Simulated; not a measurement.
# AlN: a trial structure relaxed, part 2 of 3

The task: take a trial cell of AlN to zero force and stress.

DFT PBE, scalar-relativistic, plane waves, PAW. The steps go on from the part before.

**4. Rough relaxation on the coarse mesh**

Contents of input.yaml:

```yaml
crystal:
  lattice:
    - [0.0, 3.11776987, 3.11776987]
    - [3.11776987, 0.0, 3.11776987]
    - [3.11776987, 3.11776987, 0.0]
  atoms:
    - { symbol: Al, position: [0.75, 0.75, 0.75] }
    - { symbol: Al, position: [0.5, 0.5, 0.5] }
    - { symbol: "N", position: [0.0, 0.0, 0.0] }
    - { symbol: "N", position: [0.25, 0.25, 0.25] }
basis:
  ecutwfc: 420
kpoints:
  mp_grid: { grid: [6, 6, 6] }
hamiltonian:
  xc: pbe
scf:
  occupations: { method: gaussian, width: 0.1 }
  lower_state_search: "off"
output:
  forces: true
  stress: true
  eigenvalues: true
relax:
  adjacent_minimum: "off"
  f_tol: 0.04
  max_steps: 70
  cell: { stress_tol: 0.4 }
```

Run with:

```sh
> dft run input.yaml --threads 1 --pin off --max-ram 2560MiB --backend cpu --events-out ev --progress --plain --runs-dir out
```

Standard output:

```text
Warning: RAYON_NUM_THREADS=1 ignored (pool sized by the plan → 1); use --threads N
Engine: dft, x86_64-unknown-linux-gnu
Pseudopotentials: kind: paw
Pseudopotential: Al, paw, valence charge 3, recommended cutoff 420 eV (normal), Al.paw
Pseudopotential: N, paw, valence charge 5, recommended cutoff 420 eV (normal), N.paw
Functional definition: PBE
  parameter kappa = 0.804
  parameter beta = 0.06672455060314922
  exchange = pbe_x(kappa = kappa, mu = beta*pi^2/3)
  correlation = pbe_c(beta = beta)
Crystal: 4 atoms, lattice volume = 60.612 Å³
Basis set: ecut = 420 eV, 1243 PW (Γ), exchange–correlation on 60×60×60 points (8 copies of the dense FFT grid, shifted against one another)
Bands: 12, of which v1, the nominal top of the filled ones, is band 8 counted from 1 (7 counted from 0)
Symmetry: 48 space group operations
Space group: Fd-3m (ITA 227), of the structure as read, at distance tolerance 3.9e-5 Å
k-points: 16 of 216
Non-local potential: Al, projectors of the file, l = 0: 2, l = 1: 2, l = 2: 1
Non-local potential: N, projectors of the file, l = 0: 2, l = 1: 2, l = 2: 1
PAW form: soft (Blöchl's): semilocal exchange-correlation on the pseudo side does not see the compensation charge
PAW one-centre angular grid: Al, 110 points (default); XC on 64 Gauss nodes
PAW one-centre angular grid: N, 110 points (default); XC on 64 Gauss nodes
Initial density: superposition of atomic densities (neutral atoms: chi_scale 0, normalization atom), corrected by the library's trained network
Initial wavefunctions: pseudopotential atomic-orbital guess
Functional: x = pbe(κ = 0.804, μ = 0.2195149727645171), c = pbe(β = 0.06672455060314922)
SCF iter   1: F=—  HF=-1834.982793 eV  |F-HF|=—  |Δ(HF+E_count)|=         —  Δρ=4.81e-3  dr2=2.29e-2  ethr=1.77e-3  ⟨swp⟩=5.2  Hψ=1157  notcnv=0
preconditioner: auto → Kerker (q_TF=auto, 2.185 Å⁻¹)  [metal: Δε(μ)=0.069 eV  Ē_g=6.659 eV  σ=0.100 eV  W_gap=0.36  n_scr=14 (ndim 8)  ℏωp=19.1 eV  f_vac=0.000  D(μ)=2.84/eV (n_scr^D=26)]
SCF iter   2: F=—  HF=-1834.979246 eV  |F-HF|=—  |Δ(HF+E_count)|=   3.55e-3  Δρ=1.92e-3  dr2=4.07e-3  ethr=1.43e-4  ⟨swp⟩=1.0  Hψ=320  notcnv=0
preconditioner: auto → none  [insulator: Δε(μ)=0.111 eV  Ē_g=6.672 eV  σ=0.100 eV  W_gap=0.51  n_scr=14 (ndim 8)  ℏωp=19.1 eV  f_vac=0.000  D(μ)=2.78/eV (n_scr^D=26)  ε∞_Penn≈9.2]
SCF iter   3: F=—  HF=-1834.978921 eV  |F-HF|=—  |Δ(HF+E_count)|=   3.25e-4  Δρ=1.81e-4  dr2=1.50e-5  ethr=2.54e-5  ⟨swp⟩=1.4  Hψ=215  notcnv=0
SCF iter   4: F=—  HF=-1834.978932 eV  |F-HF|=—  |Δ(HF+E_count)|=   1.12e-5  Δρ=5.45e-5  dr2=1.26e-6  ethr=9.40e-8  ⟨swp⟩=2.3  Hψ=298  notcnv=0
iter 5 did not close the SCF: its close was put off for the readings that it lacked (scf_convergence_deferred on its scf_iter line)
SCF iter   5: F=-1834.978933 eV  HF=-1834.978933 eV  |F-HF|=1.11e-8  |Δ(HF+E_count)|=   8.12e-7  Δρ=8.75e-6  dr2=4.62e-8  ethr=7.87e-9  ⟨swp⟩=2.0  Hψ=301  notcnv=0
SCF iter   6: F=-1834.978933 eV  HF=-1834.978933 eV  |F-HF|=4.07e-10  |Δ(HF+E_count)|=   1.38e-8  Δρ=8.63e-7  dr2=6.86e-10  ethr=2.89e-10  ⟨swp⟩=2.0  Hψ=622  notcnv=0
SCF 1 converged in 6 iterations: F = -1834.978933 eV  dr2 = 6.86e-10
relax step   1: F+E_penalty+E_count = -1834.97893294 eV  Δ(F+E_penalty+E_count) = +0.000e0 eV  max|allowed force component| = 4.742e-17 eV/Å  Δτ_max = 0.0000 Å  P = -18.259 GPa  Ω = 60.612 Å³  (6 SCF iters, dr2 threshold 1.00e-7 eV, accepted)
Crystal: 4 atoms, lattice volume = 52.173 Å³
Basis set: ecut = 420 eV, 965 PW (Γ), exchange–correlation on 60×60×60 points (8 copies of the dense FFT grid, shifted against one another)
Initial density: handed on by an earlier stage of this run
Initial wavefunctions: those handed on with the density
iter 1 solved again at ethr=2.24e-4 eV; its pass at ethr=3.10e-3 eV (dr2=3.58e-2 eV) is discarded
SCF iter   1: F=—  HF=-1835.832566 eV  |F-HF|=—  |Δ(HF+E_count)|=         —  Δρ=7.23e-3  dr2=3.63e-2  ethr=2.24e-4  ⟨swp⟩=1.0  Hψ=1464  notcnv=0
preconditioner: auto → Kerker (q_TF=auto, 2.240 Å⁻¹)  [metal: Δε(μ)=0.117 eV  Ē_g=7.295 eV  σ=0.100 eV  W_gap=0.49  n_scr=14 (ndim 8)  ℏωp=20.6 eV  f_vac=0.000  D(μ)=1.48/eV (n_scr^D=14)]
SCF iter   2: F=—  HF=-1835.827231 eV  |F-HF|=—  |Δ(HF+E_count)|=   5.33e-3  Δρ=3.45e-3  dr2=8.47e-3  ethr=2.24e-4  ⟨swp⟩=1.0  Hψ=192  notcnv=0
SCF iter   3: F=—  HF=-1835.825711 eV  |F-HF|=—  |Δ(HF+E_count)|=   1.52e-3  Δρ=6.46e-4  dr2=1.51e-4  ethr=5.29e-5  ⟨swp⟩=2.2  Hψ=262  notcnv=0
SCF iter   4: F=—  HF=-1835.825692 eV  |F-HF|=—  |Δ(HF+E_count)|=   1.88e-5  Δρ=2.19e-4  dr2=3.06e-5  ethr=9.46e-7  ⟨swp⟩=2.2  Hψ=319  notcnv=0
SCF iter   5: F=—  HF=-1835.825687 eV  |F-HF|=—  |Δ(HF+E_count)|=   4.60e-6  Δρ=3.26e-5  dr2=8.40e-7  ethr=1.91e-7  ⟨swp⟩=2.2  Hψ=282  notcnv=0
SCF iter   6: F=-1835.825687 eV  HF=-1835.825687 eV  |F-HF|=1.22e-7  |Δ(HF+E_count)|=   1.34e-7  Δρ=1.36e-5  dr2=1.49e-7  ethr=2.50e-9  ⟨swp⟩=3.8  Hψ=655  notcnv=0
SCF 2 converged in 6 iterations: F = -1835.825687 eV  dr2 = 1.49e-7
relax step   2: F+E_penalty+E_count = -1835.82568717 eV  Δ(F+E_penalty+E_count) = -8.468e-1 eV  max|allowed force component| = 3.458e-16 eV/Å  Δτ_max = 0.0000 Å  P = -12.151 GPa  Ω = 52.173 Å³  energy of the carried Pulay correction = +1.849e-2 eV  (6 SCF iters, dr2 threshold 4.00e-7 eV, accepted)
Crystal: 4 atoms, lattice volume = 44.556 Å³
Basis set: ecut = 420 eV, 893 PW (Γ), exchange–correlation on 60×60×60 points (8 copies of the dense FFT grid, shifted against one another)
iter 1 solved again at ethr=4.40e-4 eV; its pass at ethr=3.10e-3 eV (dr2=7.04e-2 eV) is discarded
SCF iter   1: F=—  HF=-1836.154272 eV  |F-HF|=—  |Δ(HF+E_count)|=         —  Δρ=1.14e-2  dr2=7.17e-2  ethr=4.40e-4  ⟨swp⟩=1.0  Hψ=1448  notcnv=0
preconditioner: auto → Kerker (q_TF=auto, 2.300 Å⁻¹)  [metal: Δε(μ)=0.100 eV  Ē_g=8.080 eV  σ=0.100 eV  W_gap=0.48  n_scr=14 (ndim 8)  ℏωp=22.3 eV  f_vac=0.000  D(μ)=1.61/eV (n_scr^D=14)]
SCF iter   2: F=—  HF=-1836.142737 eV  |F-HF|=—  |Δ(HF+E_count)|=   1.15e-2  Δρ=5.49e-3  dr2=1.74e-2  ethr=4.40e-4  ⟨swp⟩=1.0  Hψ=192  notcnv=0
preconditioner: auto → none  [insulator: Δε(μ)=0.132 eV  Ē_g=8.071 eV  σ=0.100 eV  W_gap=0.62  n_scr=14 (ndim 8)  ℏωp=22.3 eV  f_vac=0.000  D(μ)=1.55/eV (n_scr^D=14)  ε∞_Penn≈8.6]
SCF iter   3: F=—  HF=-1836.139182 eV  |F-HF|=—  |Δ(HF+E_count)|=   3.56e-3  Δρ=6.64e-4  dr2=1.91e-4  ethr=1.09e-4  ⟨swp⟩=2.4  Hψ=272  notcnv=0
SCF iter   4: F=—  HF=-1836.139159 eV  |F-HF|=—  |Δ(HF+E_count)|=   2.29e-5  Δρ=1.86e-4  dr2=2.35e-5  ethr=1.19e-6  ⟨swp⟩=2.4  Hψ=312  notcnv=0
SCF iter   5: F=—  HF=-1836.139155 eV  |F-HF|=—  |Δ(HF+E_count)|=   3.68e-6  Δρ=4.05e-5  dr2=1.08e-6  ethr=1.47e-7  ⟨swp⟩=1.2  Hψ=207  notcnv=0
SCF iter   6: F=-1836.139155 eV  HF=-1836.139155 eV  |F-HF|=6.05e-11  |Δ(HF+E_count)|=   1.32e-7  Δρ=1.54e-6  dr2=7.87e-10  ethr=2.50e-9  ⟨swp⟩=4.8  Hψ=804  notcnv=0
SCF 3 converged in 6 iterations: F = -1836.139155 eV  dr2 = 7.87e-10
relax step   3: F+E_penalty+E_count = -1836.13915523 eV  Δ(F+E_penalty+E_count) = -3.135e-1 eV  max|allowed force component| = 3.250e-16 eV/Å  Δτ_max = 0.0000 Å  P = +1.721 GPa  Ω = 44.556 Å³  energy of the carried Pulay correction = +3.774e-2 eV  (6 SCF iters, dr2 threshold 4.00e-7 eV, accepted)
Crystal: 4 atoms, lattice volume = 45.377 Å³
iter 1 solved again at ethr=1.12e-5 eV; its pass at ethr=3.10e-3 eV (dr2=1.79e-3 eV) is discarded
SCF iter   1: F=—  HF=-1836.140579 eV  |F-HF|=—  |Δ(HF+E_count)|=         —  Δρ=1.72e-3  dr2=1.75e-3  ethr=1.12e-5  ⟨swp⟩=1.0  Hψ=1209  notcnv=0
preconditioner: auto → none  [insulator: Δε(μ)=0.101 eV  Ē_g=7.960 eV  σ=0.100 eV  W_gap=0.50  n_scr=14 (ndim 8)  ℏωp=22.0 eV  f_vac=0.000  D(μ)=1.52/eV (n_scr^D=14)  ε∞_Penn≈8.7]
SCF iter   2: F=—  HF=-1836.140290 eV  |F-HF|=—  |Δ(HF+E_count)|=   2.89e-4  Δρ=6.09e-4  dr2=2.12e-4  ethr=1.09e-5  ⟨swp⟩=1.0  Hψ=192  notcnv=0
SCF iter   3: F=—  HF=-1836.140253 eV  |F-HF|=—  |Δ(HF+E_count)|=   3.78e-5  Δρ=6.80e-5  dr2=1.05e-6  ethr=1.33e-6  ⟨swp⟩=2.3  Hψ=269  notcnv=0
iter 4 did not close the SCF: its close was put off for the readings that it lacked (scf_convergence_deferred on its scf_iter line)
SCF iter   4: F=-1836.140253 eV  HF=-1836.140253 eV  |F-HF|=1.50e-7  |Δ(HF+E_count)|=   4.21e-7  Δρ=1.90e-5  dr2=1.77e-7  ethr=6.59e-9  ⟨swp⟩=2.0  Hψ=318  notcnv=0
iter 5 did not close the SCF: its close was put off for the readings that it lacked (scf_convergence_deferred on its scf_iter line)
SCF iter   5: F=-1836.140253 eV  HF=-1836.140253 eV  |F-HF|=9.87e-9  |Δ(HF+E_count)|=   2.98e-8  Δρ=4.94e-6  dr2=1.20e-8  ethr=1.11e-9  ⟨swp⟩=1.4  Hψ=234  notcnv=0
SCF iter   6: F=-1836.140253 eV  HF=-1836.140253 eV  |F-HF|=2.50e-12  |Δ(HF+E_count)|=   1.57e-9  Δρ=1.54e-7  dr2=1.17e-11  ethr=7.50e-11  ⟨swp⟩=1.7  Hψ=581  notcnv=0
SCF 4 converged in 6 iterations: F = -1836.140253 eV  dr2 = 1.17e-11
relax step   4: F+E_penalty+E_count = -1836.14025302 eV  Δ(F+E_penalty+E_count) = -1.098e-3 eV  max|allowed force component| = 3.978e-16 eV/Å  Δτ_max = 0.0000 Å  P = -0.399 GPa  Ω = 45.377 Å³  energy of the carried Pulay correction = +3.553e-2 eV  (6 SCF iters, dr2 threshold 4.00e-7 eV, accepted)
Basis set: ecut = 420 eV, 893 PW (Γ), exchange–correlation on 54×54×54 points (8 copies of the dense FFT grid, shifted against one another)
Initial wavefunctions: pseudopotential atomic-orbital guess (no wavefunctions were taken with the density)
iter 1 solved again at ethr=1.92e-7 eV; its pass at ethr=3.10e-3 eV (dr2=3.07e-5 eV) is discarded
SCF iter   1: F=—  HF=-1836.130548 eV  |F-HF|=—  |Δ(HF+E_count)|=         —  Δρ=5.82e-4  dr2=2.37e-5  ethr=1.92e-7  ⟨swp⟩=2.4  Hψ=1682  notcnv=0
preconditioner: auto → none  [insulator: Δε(μ)=0.119 eV  Ē_g=7.964 eV  σ=0.100 eV  W_gap=0.56  n_scr=14 (ndim 8)  ℏωp=22.0 eV  f_vac=0.000  D(μ)=1.51/eV (n_scr^D=14)  ε∞_Penn≈8.7]
SCF iter   2: F=—  HF=-1836.130585 eV  |F-HF|=—  |Δ(HF+E_count)|=   3.63e-5  Δρ=2.78e-4  dr2=3.96e-6  ethr=1.48e-7  ⟨swp⟩=2.0  Hψ=323  notcnv=0
SCF iter   3: F=—  HF=-1836.130604 eV  |F-HF|=—  |Δ(HF+E_count)|=   1.96e-5  Δρ=2.50e-5  dr2=3.82e-8  ethr=2.48e-8  ⟨swp⟩=2.0  Hψ=323  notcnv=0
SCF iter   4: F=—  HF=-1836.130605 eV  |F-HF|=—  |Δ(HF+E_count)|=   6.65e-7  Δρ=1.39e-6  dr2=4.70e-10  ethr=2.38e-10  ⟨swp⟩=2.0  Hψ=323  notcnv=0
iter 5 did not close the SCF: its close was put off for the readings that it lacked (scf_convergence_deferred on its scf_iter line)
SCF iter   5: F=-1836.130605 eV  HF=-1836.130605 eV  |F-HF|=1.36e-12  |Δ(HF+E_count)|=  3.81e-10  Δρ=1.01e-7  dr2=1.96e-12  ethr=2.94e-12  ⟨swp⟩=2.0  Hψ=326  notcnv=0
SCF iter   6: F=-1836.130605 eV  HF=-1836.130605 eV  |F-HF|=6.82e-13  |Δ(HF+E_count)|=  1.59e-12  Δρ=3.34e-9  dr2=4.93e-15  ethr=1.00e-12  ⟨swp⟩=1.0  Hψ=448  notcnv=0
SCF 5 converged in 6 iterations: F = -1836.130605 eV  dr2 = 4.93e-15
relax step   5: F+E_penalty+E_count = -1836.13060483 eV  Δ(F+E_penalty+E_count) = +9.648e-3 eV  max|allowed force component| = 2.614e-16 eV/Å  Δτ_max = 0.0000 Å  P = -0.850 GPa  Ω = 45.377 Å³  stress off target by 8.50e-1 GPa  SCF on the basis re-selected at this cell (its energy is not comparable with the rows above)  (6 SCF iters)
basis re-selected at this cell: Δ(F+E_penalty+E_count) = +9.648e-3 eV, ΔP = -0.451 GPa vs the last step (what re-selecting the basis moved, of the pressure what is left beyond the Pulay correction that the steps carried, after the strain that the cell walked since its last selection, with what the two solves' SCF thresholds leave and, on support functions, any second-order correction that the steps lacked; it is no measure of the basis error at this ecutwfc). The dense FFT grid was sized anew with the basis: this SCF ran on 27×27×27 points, the steps before it on 30×30×30, so part of this shift can come from that change (see relax.cell in the input reference). This SCF's stress stands 8.50e-1 GPa from its target on what of the cell is left free (relax.cell.stress_tol is 4.00e-1 GPa) and its largest allowed force component is 2.61e-16 eV/Å (relax.f_tol is 4.00e-2 eV/Å): not within both, so this SCF does not close the relaxation
Crystal: 4 atoms, lattice volume = 45.043 Å³
iter 1 solved again at ethr=1.65e-6 eV; its pass at ethr=3.10e-3 eV (dr2=2.64e-4 eV) is discarded
SCF iter   1: F=—  HF=-1836.132381 eV  |F-HF|=—  |Δ(HF+E_count)|=         —  Δρ=6.87e-4  dr2=2.72e-4  ethr=1.65e-6  ⟨swp⟩=1.6  Hψ=1197  notcnv=0
preconditioner: auto → none  [insulator: Δε(μ)=0.130 eV  Ē_g=8.004 eV  σ=0.100 eV  W_gap=0.59  n_scr=14 (ndim 8)  ℏωp=22.1 eV  f_vac=0.000  D(μ)=1.52/eV (n_scr^D=14)  ε∞_Penn≈8.6]
SCF iter   2: F=—  HF=-1836.132317 eV  |F-HF|=—  |Δ(HF+E_count)|=   6.37e-5  Δρ=2.32e-4  dr2=2.99e-5  ethr=1.65e-6  ⟨swp⟩=1.0  Hψ=192  notcnv=0
iter 3 did not close the SCF: its close was put off for the readings that it lacked (scf_convergence_deferred on its scf_iter line)
SCF iter   3: F=-1836.132312 eV  HF=-1836.132312 eV  |F-HF|=2.82e-8  |Δ(HF+E_count)|=   5.11e-6  Δρ=2.75e-5  dr2=1.72e-7  ethr=1.87e-7  ⟨swp⟩=2.3  Hψ=270  notcnv=0
iter 4 did not close the SCF: its close was put off for the readings that it lacked (scf_convergence_deferred on its scf_iter line)
SCF iter   4: F=-1836.132312 eV  HF=-1836.132312 eV  |F-HF|=2.02e-8  |Δ(HF+E_count)|=   7.17e-8  Δρ=6.56e-6  dr2=2.34e-8  ethr=1.07e-9  ⟨swp⟩=2.1  Hψ=316  notcnv=0
iter 5 did not close the SCF: its close was put off for the readings that it lacked (scf_convergence_deferred on its scf_iter line)
SCF iter   5: F=-1836.132312 eV  HF=-1836.132312 eV  |F-HF|=5.99e-10  |Δ(HF+E_count)|=   3.97e-9  Δρ=1.20e-6  dr2=7.45e-10  ethr=1.46e-10  ⟨swp⟩=1.6  Hψ=251  notcnv=0
SCF iter   6: F=-1836.132312 eV  HF=-1836.132312 eV  |F-HF|=4.55e-13  |Δ(HF+E_count)|=  7.82e-11  Δρ=3.06e-8  dr2=5.20e-13  ethr=4.66e-12  ⟨swp⟩=1.0  Hψ=541  notcnv=0
SCF 6 converged in 6 iterations: F = -1836.132312 eV  dr2 = 5.20e-13
relax step   6: F+E_penalty+E_count = -1836.13231174 eV  Δ(F+E_penalty+E_count) = -1.707e-3 eV  max|allowed force component| = 2.602e-16 eV/Å  Δτ_max = 0.0000 Å  P = +0.008 GPa  Ω = 45.043 Å³  energy of the carried Pulay correction = +8.239e-4 eV  (6 SCF iters, dr2 threshold 4.00e-7 eV, accepted)
iter 1 solved again at ethr=1.76e-8 eV; its pass at ethr=3.10e-3 eV (dr2=2.82e-6 eV) is discarded
SCF iter   1: F=—  HF=-1836.131443 eV  |F-HF|=—  |Δ(HF+E_count)|=         —  Δρ=3.61e-5  dr2=9.27e-8  ethr=1.76e-8  ⟨swp⟩=3.1  Hψ=1799  notcnv=0
preconditioner: auto → none  [insulator: Δε(μ)=0.123 eV  Ē_g=8.003 eV  σ=0.100 eV  W_gap=0.58  n_scr=14 (ndim 8)  ℏωp=22.1 eV  f_vac=0.000  D(μ)=1.52/eV (n_scr^D=14)  ε∞_Penn≈8.6]
SCF iter   2: F=—  HF=-1836.131427 eV  |F-HF|=—  |Δ(HF+E_count)|=   1.65e-5  Δρ=1.76e-5  dr2=2.30e-8  ethr=5.79e-10  ⟨swp⟩=2.0  Hψ=323  notcnv=0
iter 3 did not close the SCF: its close was put off for the readings that it lacked (scf_convergence_deferred on its scf_iter line)
SCF iter   3: F=-1836.131427 eV  HF=-1836.131427 eV  |F-HF|=1.22e-9  |Δ(HF+E_count)|=   7.01e-8  Δρ=2.15e-6  dr2=2.10e-9  ethr=1.44e-10  ⟨swp⟩=2.0  Hψ=323  notcnv=0
iter 4 did not close the SCF: its close was put off for the readings that it lacked (scf_convergence_deferred on its scf_iter line)
SCF iter   4: F=-1836.131427 eV  HF=-1836.131427 eV  |F-HF|=2.80e-11  |Δ(HF+E_count)|=  3.89e-11  Δρ=7.18e-7  dr2=1.22e-10  ethr=1.32e-11  ⟨swp⟩=1.2  Hψ=207  notcnv=0
iter 5 did not close the SCF: its close was put off for the readings that it lacked (scf_convergence_deferred on its scf_iter line)
SCF iter   5: F=-1836.131427 eV  HF=-1836.131427 eV  |F-HF|=2.96e-12  |Δ(HF+E_count)|=  1.02e-10  Δρ=6.74e-8  dr2=3.24e-12  ethr=1.00e-12  ⟨swp⟩=2.7  Hψ=324  notcnv=0
SCF iter   6: F=-1836.131427 eV  HF=-1836.131427 eV  |F-HF|=4.55e-13  |Δ(HF+E_count)|=  1.14e-12  Δρ=1.53e-8  dr2=1.65e-13  ethr=1.00e-12  ⟨swp⟩=1.0  Hψ=448  notcnv=0
SCF 7 converged in 6 iterations: F = -1836.131427 eV  dr2 = 1.65e-13
relax step   7: F+E_penalty+E_count = -1836.13142708 eV  Δ(F+E_penalty+E_count) = +8.847e-4 eV  max|allowed force component| = 3.365e-16 eV/Å  Δτ_max = 0.0000 Å  P = -0.013 GPa  Ω = 45.043 Å³  stress off target by 1.30e-2 GPa  SCF on the basis re-selected at this cell (its energy is not comparable with the rows above)  (6 SCF iters)
basis re-selected at this cell: Δ(F+E_penalty+E_count) = +8.847e-4 eV, ΔP = -0.021 GPa vs the last step (what re-selecting the basis moved, of the pressure what is left beyond the Pulay correction that the steps carried, after the strain that the cell walked since its last selection, with what the two solves' SCF thresholds leave and, on support functions, any second-order correction that the steps lacked; it is no measure of the basis error at this ecutwfc). This SCF's stress stands 1.30e-2 GPa from its target on what of the cell is left free (relax.cell.stress_tol is 4.00e-1 GPa) and its largest allowed force component is 3.37e-16 eV/Å (relax.f_tol is 4.00e-2 eV/Å): within both
SCF converged after 6 iterations
Free energy (F): -1836.131427 eV
Harris-Foulkes:  -1836.131427 eV  (|F-HF|=4.55e-13)
Internal energy: -1836.123831 eV  (E = F + TS)
E sigma→0 (E₀):  -1836.127629 eV
Entropy (-TS):   -0.007596 eV (-1.899 meV/atom)
Fermi energy:    8.413556 eV
--- Per-component energies (eV) ---
  E_band       = 37.106947
  E_kinetic    = 290.168209
  E_local      = -375.408374  (includes V_loc(G=0)·N_el)
  E_nonlocal   = 115.495428
  E_hartree    = 127.253379
  E_xc         = -196.096674
  E_vxc        = -205.884910  (∫ρ·V_xc dr)
  E_paw        = -1185.907979  (= ΣΔE_a)
  E_vpaw       = -41.770307  (= ΣTr[D̂ρ^β])
  E_aug_tail   = 0.000152  (compensation charges beyond the density's cutoff)
  E_ewald      = -611.627973
  E_smearing   = -0.007596  (= −TS)
  E_closure    = 0.000000  (closes the sum)
  Σ components = -1836.131427   (vs F -1836.131427, Δ=0.00e0)
--- Forces (eV/Å), atoms counted from 1 ---
  atom   1  Al     0.00000000     0.00000000     0.00000000
  atom   2  Al    -0.00000000    -0.00000000    -0.00000000
  atom   3  N     -0.00000000    -0.00000000    -0.00000000
  atom   4  N      0.00000000     0.00000000     0.00000000
  max |Σ_I F_I| component: 6.01e-17 eV/Å
--- Stress (GPa, compression-positive) ---
       -0.012955      -0.000000      -0.000000
       -0.000000      -0.012955      -0.000000
       -0.000000      -0.000000      -0.012955
  P = ⅓ Tr σ = -0.0130 GPa (-0.130 kbar)
--- Band table (eV; the first three rows and the last of 16) ---
  k-point 0: bands = ["-7.7694", "-2.7308", "4.0022", "5.4259", "5.4259", "5.4259", "6.1235", "6.1235", "6.1235", "10.4984", "10.4984", "10.4984"]
  k-point 1: bands = ["-7.5181", "-3.0199", "2.7492", "4.9362", "4.9362", "5.3846", "6.6170", "6.6170", "7.7217", "10.1914", "10.1914", "10.2278"]
  k-point 2: bands = ["-6.8529", "-3.7713", "1.2298", "4.5078", "4.5078", "6.4566", "6.7391", "6.7391", "8.1308", "10.3987", "10.3987", "10.4232"]
  k-point 15: bands = ["-5.2294", "-5.2294", "1.3042", "1.3042", "4.7275", "4.7275", "7.8524", "7.8524", "9.9521", "9.9521", "11.8163", "11.8163"]
--- Relaxed structure (5 steps of the walk, 5 accepted, 2 SCFs on fresh bases) ---
  F+E_penalty+E_count = -1836.13142708 eV   max|allowed force component| = 3.365e-16 eV/Å   (the final SCF, on the basis selected at the relaxed cell)
  cell:  # Å, volume = 45.0433 Å³
    - [1.929872157459205e-33, 2.82401424706658, 2.82401424706658]
    - [2.82401424706658, 4.757803635716257e-33, 2.82401424706658]
    - [2.82401424706658, 2.82401424706658, 1.4012273090462871e-33]
  atoms:
    - { symbol: Al, position: [0.7500000000000001, 0.7500000000000001, 0.7500000000000001] }
    - { symbol: Al, position: [0.5, 0.5, 0.5] }
    - { symbol: N, position: [-3.90824795161797e-34, -4.017637069012504e-34, -1.0979128326730861e-34] }
    - { symbol: N, position: [0.25, 0.25, 0.25] }
```

Wall time 12 s (1 thread of Intel Xeon at 2.70GHz, shared host); peak memory 0.33 GiB.

Step by step:

| step | E - E(step 1) (eV/cell) | largest force component (eV/Å) | pressure (GPa) | volume (Å³) |
| --- | --- | --- | --- | --- |
| 1 | 0.0000 | 0.0000 | -18.26 | 60.61 |
| 2 | -0.8468 | 0.0000 | -12.15 | 52.17 |
| 3 | -1.1602 | 0.0000 | 1.72 | 44.56 |
| 4 | -1.1613 | 0.0000 | -0.40 | 45.38 |
| 5 | -1.1517 | 0.0000 | -0.85 | 45.38 |
| 6 | -1.1534 | 0.0000 | 0.01 | 45.04 |
| 7 | -1.1525 | 0.0000 | -0.01 | 45.04 |

Step 1 is the start. Steps 5, 7 each repeat the geometry before them on a plane-wave basis chosen anew, so the energy can jump there without any move.

Lengths and angles in the start's conventional setting:

|  | before | after | change |
| --- | --- | --- | --- |
| a (Å) | 6.236 | 5.648 | -9.4 % |
| b (Å) | 6.236 | 5.648 | -9.4 % |
| c (Å) | 6.236 | 5.648 | -9.4 % |
| volume (Å³/atom) | 15.15 | 11.26 | -25.7 % |
| shortest distance (Å) | 2.700 | 2.446 | -9.4 % |
| space group (0.01 Å) | Fd-3m | Fd-3m | same |

Forces and stress were held to the start's 48 operations: a distortion of lower symmetry was not tested.

(Part 2 of 3 ends here.)
